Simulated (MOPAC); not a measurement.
# C5H4O3 (2-furoic acid) at PM7-, part 2 of 2

MOPAC 23.2.5. The steps go on from the part before.

## 3. The doublet cation: a single-point energy at PM7-

The input, run.mop:

```
UHF DISP CHARGE=1 1SCF PM7- AUX(PRECISION=6) THREADS=1
job C5H4O3

O      2.424805 1    -0.401568 1     1.102476 1
C      1.227328 1    -0.320580 1     1.217422 1
O      0.627104 1    -0.478217 1     2.424772 1
C      0.267047 1    -0.057773 1     0.162756 1
C      0.421737 1     0.159274 1    -1.186112 1
C     -0.897184 1     0.363600 1    -1.711807 1
C     -1.756274 1     0.255987 1    -0.645512 1
O     -1.074364 1    -0.001849 1     0.515589 1
H      1.275631 1    -0.658341 1     3.154642 1
H      1.336701 1     0.176002 1    -1.748552 1
H     -1.134355 1     0.559360 1    -2.736776 1
H     -2.813098 1     0.325117 1    -0.511334 1
```

Launch:

```
$ mopac run.mop
```

run.out:

```text
MOPAC v23.2.5
PM7- CALCULATION RESULTS

 *  PM7        - The PM7 Hamiltonian to be used
 *  UHF        - UNRESTRICTED HARTREE-FOCK CALCULATION
 *
 *
 *
 *                 CHARGE ON SYSTEM = +1
 *
 *
 *
 *  1SCF       - DO 1 SCF AND THEN STOP
 *  THREADS=1  - MULTI-THREADING NOT USED
 *  AUX        - OUTPUT AUXILIARY INFORMATION
 *  DISP       - PRINT DISPERSION AND HYDROGEN BOND ENERGIES
UHF DISP CHARGE=1 1SCF PM7- AUX(PRECISION=6) THREADS=1
 job C5H4O3

   ATOM   CHEMICAL          X               Y               Z
  NUMBER   SYMBOL      (ANGSTROMS)     (ANGSTROMS)     (ANGSTROMS)

     1       O          2.42480500  *  -0.40156800  *   1.10247600  *
     2       C          1.22732800  *  -0.32058000  *   1.21742200  *
     3       O          0.62710400  *  -0.47821700  *   2.42477200  *
     4       C          0.26704700  *  -0.05777300  *   0.16275600  *
     5       C          0.42173700  *   0.15927400  *  -1.18611200  *
     6       C         -0.89718400  *   0.36360000  *  -1.71180700  *
     7       C         -1.75627400  *   0.25598700  *  -0.64551200  *
     8       O         -1.07436400  *  -0.00184900  *   0.51558900  *
     9       H          1.27563100  *  -0.65834100  *   3.15464200  *
    10       H          1.33670100  *   0.17600200  *  -1.74855200  *
    11       H         -1.13435500  *   0.55936000  *  -2.73677600  *
    12       H         -2.81309800  *   0.32511700  *  -0.51133400  *

          CARTESIAN COORDINATES

    NO.       ATOM           X           Y           Z

     1         O          2.4248     -0.4016      1.1025
     2         C          1.2273     -0.3206      1.2174
     3         O          0.6271     -0.4782      2.4248
     4         C          0.2670     -0.0578      0.1628
     5         C          0.4217      0.1593     -1.1861
     6         C         -0.8972      0.3636     -1.7118
     7         C         -1.7563      0.2560     -0.6455
     8         O         -1.0744     -0.0018      0.5156
     9         H          1.2756     -0.6583      3.1546
    10         H          1.3367      0.1760     -1.7486
    11         H         -1.1344      0.5594     -2.7368
    12         H         -2.8131      0.3251     -0.5113

           Empirical Formula: C5 H4 O3  =    12 atoms

      MOLECULAR POINT GROUP   :   Cs

          UHF CALCULATION, NO. OF ALPHA ELECTRONS =   21
                           NO. OF BETA  ELECTRONS =   20

 -------------------------------------------------------------------------------
 UHF DISP CHARGE=1 1SCF PM7- AUX(PRECISION=6) THREADS=1
 job C5H4O3

     1SCF WAS SPECIFIED, SO BFGS WAS NOT USED
     SCF FIELD WAS ACHIEVED

                              PM7- CALCULATION

          FINAL HEAT OF FORMATION =        133.41394 KCAL/MOL =     558.20394 KJ/MOL

          TOTAL ENERGY            =     -35595.81392 KCAL/MOL = ELECTRONIC ENERGY + CORE-CORE REPULSION
          ENERGY OF ATOMS         =      35729.22787 KCAL/MOL
                              SUM =        133.41394 KCAL/MOL
          DISPERSION ENERGY       =          0.00000 KCAL/MOL
                              SUM =        133.41394 KCAL/MOL = FINAL HEAT OF FORMATION

          TOTAL ENERGY            =      -1543.58059 EV
          ELECTRONIC ENERGY       =      -5901.33480 EV
          CORE-CORE REPULSION     =       4357.75422 EV
          COSMO AREA              =        134.65 SQUARE ANGSTROMS
          COSMO VOLUME            =        123.17 CUBIC ANGSTROMS

          IONIZATION POTENTIAL    =         16.042253 EV
          ALPHA SOMO LUMO (EV)    =        -16.138 -6.979
          BETA  SOMO LUMO (EV)    =        -16.042 -9.208
          NO. OF ALPHA ELECTRONS  =         21
          NO. OF BETA  ELECTRONS  =         20
          MOLECULAR WEIGHT        =        112.0848         POINT GROUP:  Cs

          MOLECULAR DIMENSIONS (Angstroms)

            Atom       Atom       Distance
            H    11    H     9     6.48071
            H    12    H    10     4.30981
            O     3    O     1     0.00657

          SCF CALCULATIONS        =          1

          WALL-CLOCK TIME         =      0.016 SECONDS
          COMPUTATION TIME        =      0.016 SECONDS

   ATOM   CHEMICAL          X               Y               Z
  NUMBER   SYMBOL      (ANGSTROMS)     (ANGSTROMS)     (ANGSTROMS)

     1       O          2.42480500  *  -0.40156800  *   1.10247600  *
     2       C          1.22732800  *  -0.32058000  *   1.21742200  *
     3       O          0.62710400  *  -0.47821700  *   2.42477200  *
     4       C          0.26704700  *  -0.05777300  *   0.16275600  *
     5       C          0.42173700  *   0.15927400  *  -1.18611200  *
     6       C         -0.89718400  *   0.36360000  *  -1.71180700  *
     7       C         -1.75627400  *   0.25598700  *  -0.64551200  *
     8       O         -1.07436400  *  -0.00184900  *   0.51558900  *
     9       H          1.27563100  *  -0.65834100  *   3.15464200  *
    10       H          1.33670100  *   0.17600200  *  -1.74855200  *
    11       H         -1.13435500  *   0.55936000  *  -2.73677600  *
    12       H         -2.81309800  *   0.32511700  *  -0.51133400  *

                             CARTESIAN COORDINATES

   1    O        2.424805000    -0.401568000     1.102476000
   2    C        1.227328000    -0.320580000     1.217422000
   3    O        0.627104000    -0.478217000     2.424772000
   4    C        0.267047000    -0.057773000     0.162756000
   5    C        0.421737000     0.159274000    -1.186112000
   6    C       -0.897184000     0.363600000    -1.711807000
   7    C       -1.756274000     0.255987000    -0.645512000
   8    O       -1.074364000    -0.001849000     0.515589000
   9    H        1.275631000    -0.658341000     3.154642000
  10    H        1.336701000     0.176002000    -1.748552000
  11    H       -1.134355000     0.559360000    -2.736776000
  12    H       -2.813098000     0.325117000    -0.511334000

           Empirical Formula: C5 H4 O3  =    12 atoms

      MOLECULAR POINT GROUP   :   Cs

          ALPHA EIGENVALUES
 -39.86844 -36.91741 -35.10792 -34.59321 -32.77273 -28.88357 -27.21874 -25.77209
 -23.69409 -22.41687 -22.36927 -21.55651 -20.48489 -20.27822 -20.22842 -20.06529
 -18.57762 -17.30284 -16.75478 -16.57639 -16.13803  -6.97877  -5.65264  -5.24403
  -3.96418  -3.64280  -3.21771  -2.54245  -2.27715  -1.88868  -1.77079  -0.79957
  -0.49512   0.00907   0.12328   0.95730

           BETA EIGENVALUES
 -39.86152 -36.71197 -35.09598 -34.55800 -32.52466 -28.76847 -27.11878 -25.72651
 -23.64249 -22.34311 -21.67796 -21.48553 -20.37811 -20.21539 -20.06741 -19.93688
 -18.52859 -17.13919 -16.51944 -16.04225  -9.20848  -6.02379  -5.14584  -5.04913
  -3.69079  -3.54604  -3.10818  -2.46555  -2.19458  -1.81542  -1.74190  -0.71477
  -0.42821   0.02489   0.13673   0.95159

              NET ATOMIC CHARGES AND DIPOLE CONTRIBUTIONS

  ATOM NO.   TYPE          CHARGE      No. of ELECS.   s-Pop       p-Pop
    1          O          -0.297431        6.2974     1.88788     4.40955
    2          C           0.531175        3.4688     1.08249     2.38633
    3          O          -0.476648        6.4766     1.84418     4.63246
    4          C           0.205919        3.7941     1.15913     2.63496
    5          C          -0.093060        4.0931     1.11710     2.97596
    6          C          -0.136930        4.1369     1.11592     3.02101
    7          C           0.249721        3.7503     1.18034     2.56994
    8          O          -0.088327        6.0883     1.88364     4.20469
    9          H           0.393516        0.6065     0.60648
   10          H           0.241349        0.7587     0.75865
   11          H           0.236781        0.7632     0.76322
   12          H           0.233935        0.7661     0.76607
 DIPOLE           X         Y         Z       TOTAL
 POINT-CHG.    -4.163     1.133    -4.527     6.253
 HYBRID        -0.065    -0.103     0.635     0.646
 SUM           -4.228     1.030    -3.892     5.838

          ATOMIC ORBITAL ELECTRON POPULATIONS

     Atom    s        px        py        pz
    1  O   1.88788   1.19358   1.40010   1.81587
    2  C   1.08249   0.81820   0.76168   0.80646
    3  O   1.84418   1.50533   1.82133   1.30581
    4  C   1.15913   0.84038   0.80115   0.99342
    5  C   1.11710   1.08223   0.91179   0.98194
    6  C   1.11592   0.96931   0.94739   1.10431
    7  C   1.18034   1.03724   0.68667   0.84603
    8  O   1.88364   1.21868   1.67270   1.31331
    9  H   0.60648
   10  H   0.75865
   11  H   0.76322
   12  H   0.76607

                    (SZ)    =    0.500000
                    (S**2)  =    0.779608

          ATOMIC ORBITAL SPIN POPULATIONS

    Atom   Total    s     px     py     pz
         Atomic
    1  O  0.0897  0.002  0.001  0.083  0.003
    2  C -0.0574 -0.005 -0.007 -0.039 -0.006
    3  O -0.0073 -0.001 -0.001 -0.004 -0.001
    4  C  0.5114  0.013  0.020  0.451  0.028
    5  C -0.0333 -0.003 -0.003 -0.016 -0.011
    6  C  0.1357  0.001  0.001  0.130  0.004
    7  C  0.4217  0.009  0.014  0.378  0.021
    8  O -0.0460 -0.000 -0.015 -0.017 -0.013
    9  H -0.0004 -0.000
   10  H  0.0008  0.001
   11  H -0.0037 -0.004
   12  H -0.0111 -0.011

 *                    *
 * JOB ENDED NORMALLY *
 *                    *

 TOTAL JOB TIME:             0.03 SECONDS

 == MOPAC DONE ==
```

Run time: 0.04 s. Hardware: 1 thread of Arm Neoverse V1, shared host.

## 4. What came out

What follows sums up all 2 parts.

Level: PM7-.

| quantity | value |
| --- | --- |
| run 2, PM7-: heat of formation | -89.0 kcal/mol |
| run 2, PM7-: lowest harmonic wavenumber | 51 cm⁻¹ |
| run 2, PM7-: highest harmonic wavenumber | 2797 cm⁻¹ |
| run 2, PM7-: zero-point energy | 209.5 kJ/mol |
| doublet cation: total energy | -56.72554 Eh |
| doublet cation: HOMO energy (over α and β) | -16.04 eV |
| doublet cation: LUMO energy (over α and β) | -9.21 eV |
| doublet cation: heat of formation | 133.4 kcal/mol |
| doublet cation: ⟨S²⟩ | 0.780 |
| vertical ionisation energy (to the doublet cation) | 9.646 eV |

**Reading.** The vertical ionisation energy comes to 9.65 eV (222 kcal/mol). All 30 modes (run 2, PM7-) are real, so the shape is a minimum at this level.
